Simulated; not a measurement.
Task: a rigid scan of one bond angle of GeH5OSb, SMILES [OH][GeH2][SbH2], with the program, Python API. Give the script and its output. Level of theory (for the species named): PBE, def2-SVP basis, multiplicity 1, D3BJ dispersion.

```yaml
atoms:
  - { symbol: O, position_ang: [-1.8890, 0.5029, -0.4616] }
  - { symbol: Ge, position_ang: [-0.2471, 0.7389, 0.0662] }
  - { symbol: Sb, position_ang: [1.0612, -1.4131, -0.5029] }
  - { symbol: H, position_ang: [-1.7943, 0.3723, -1.4471] }
  - { symbol: H, position_ang: [0.3997, 1.9429, -0.6796] }
  - { symbol: H, position_ang: [-0.2142, 1.0006, 1.5963] }
  - { symbol: H, position_ang: [0.3235, -2.2955, 0.8125] }
  - { symbol: H, position_ang: [2.4524, -0.9061, 0.5604] }
```

The script, `bend_geh5osb.py`:
```python
"""Bending curve of GeH5OSb."""

from dataclasses import dataclass
import logging
import sys

import dft as az
from ase import Atoms

logging.basicConfig(stream=sys.stdout, format="%(name)s: %(message)s")
logger = logging.getLogger("geh5osb")
logger.setLevel(logging.INFO)


@dataclass
class Settings:
    basis_set: str = "def2-SVP"
    functional: str = "pbe"
    dispersion: str = "d3bj"
    force_tol: float = 0.02


opts = Settings()


def main() -> None:
    atoms = Atoms(["O", "Ge", "Sb", "H", "H", "H", "H", "H"], positions=[
        (-1.889, 0.5029, -0.4616),
        (-0.2471, 0.7389, 0.0662),
        (1.0612, -1.4131, -0.5029),
        (-1.7943, 0.3723, -1.4471),
        (0.3997, 1.9429, -0.6796),
        (-0.2142, 1.0006, 1.5963),
        (0.3235, -2.2955, 0.8125),
        (2.4524, -0.9061, 0.5604),
    ])

    # relax first, so that the scan starts from a minimum
    first = (
        az.Crystal.molecule_from_ase(atoms).calculation()
        .basis(gaussian=opts.basis_set)
        .functional(opts.functional, dispersion=opts.dispersion)
        .relax(force_tolerance=opts.force_tol, max_steps=80)
    )
    atoms.positions = first.run(threads=1, pin="off").report["positions_ang"]

    rows = []
    for angle in [90, 100, 110, 120, 135, 150, 165, 179]:
        bent = atoms.copy()
        bent.set_angle(1, 0, 3, angle, indices=[3])
        setup = az.Crystal.molecule_from_ase(bent).calculation()
        setup = setup.basis(gaussian=opts.basis_set)
        setup = setup.functional(opts.functional, dispersion=opts.dispersion)
        rows.append((angle, setup.run(threads=1, pin="off").report["free_energy_ev"]))
    floor = min(e for _, e in rows)
    for angle, e in rows:
        logger.info(f"angle Ge1-O0-H3 = {angle:3d} deg   {1000 * (e - floor):9.1f} meV")


if __name__ == "__main__":
    main()
```

```console
$ python bend_geh5osb.py
geh5osb: angle Ge1-O0-H3 =  90 deg       203.3 meV
geh5osb: angle Ge1-O0-H3 = 100 deg        48.9 meV
geh5osb: angle Ge1-O0-H3 = 110 deg         0.0 meV
geh5osb: angle Ge1-O0-H3 = 120 deg        32.5 meV
geh5osb: angle Ge1-O0-H3 = 135 deg       185.2 meV
geh5osb: angle Ge1-O0-H3 = 150 deg       393.4 meV
geh5osb: angle Ge1-O0-H3 = 165 deg       576.7 meV
geh5osb: angle Ge1-O0-H3 = 179 deg       663.9 meV
```

The scan is rigid, and the energies are electronic, in a modest basis. The zero is the lowest point of the grid, which needn't be the minimum. def2 sets replace the cores of elements past krypton by effective core potentials. Wall time of the script: 120 s on 1 thread of AMD EPYC 7571 (shared host), peak memory 0.22 GiB.
